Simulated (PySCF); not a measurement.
# NbF3: singlet, from a T-shaped start

Method: B3LYP, basis Nb def2-SVP with ECP28, F def2-SVP, scalar-relativistic core potentials, no spin–orbit coupling, density fitting; program: PySCF 2.14.0.

## 1. Where the work starts

4 atoms, charge 0, spin multiplicity 1.

Bond lengths: Nb1–F2 2.110 Å, Nb1–F3 2.110 Å, Nb1–F4 2.110 Å. Angles: F2–Nb1–F3 88.0°, F2–Nb1–F4 88.0°, F3–Nb1–F4 176.0°.

```xyz
4
charge 0 multiplicity 1
Nb    0.0000    0.0000    0.0000
F     0.0000    0.0000    2.1100
F     2.1087    0.0000    0.0736
F    -2.1087    0.0000    0.0736
```

## 2. The SCF at the typed geometry

The steps below are one call of a driver around PySCF. For each, scf.py gives the equivalent set-up of the SCF; relaxations use the driver's own optimiser. After this first run the driver tries any further starts and a stability analysis.

scf.py

```python
from pyscf import gto, scf, dft
mol = gto.M(atom='''
Nb     0.000000     0.000000     0.000000
F      0.000000     0.000000     2.110000
F      2.108700     0.000000     0.073600
F     -2.108700     0.000000     0.073600''',
    basis={'Nb': 'def2-SVP', 'F': 'def2-SVP'},
    ecp={'Nb': 'def2-SVP'},
    charge=0, spin=0)
mf = dft.RKS(mol, xc='B3LYP')
mf.grids.atom_grid = (50, 194)
aux = {'Nb': 'def2-universal-JKFIT', 'F': 'def2-universal-JKFIT'}
mf = mf.density_fit(auxbasis=aux)
mf.conv_tol = 1e-08
mf.diis_space = 10
mf.max_cycle = 60
mf.init_guess = 'minao'
mf.verbose = 4
mf.kernel()
```

On the command line:

```
$ OMP_NUM_THREADS=2 python axn.py task.json out
```

What wall time should one allow on 2 threads of Intel Xeon at 2.50GHz (Skylake/Cascade Lake), shared host?

About 18 s, with a peak of 0.43 GiB.
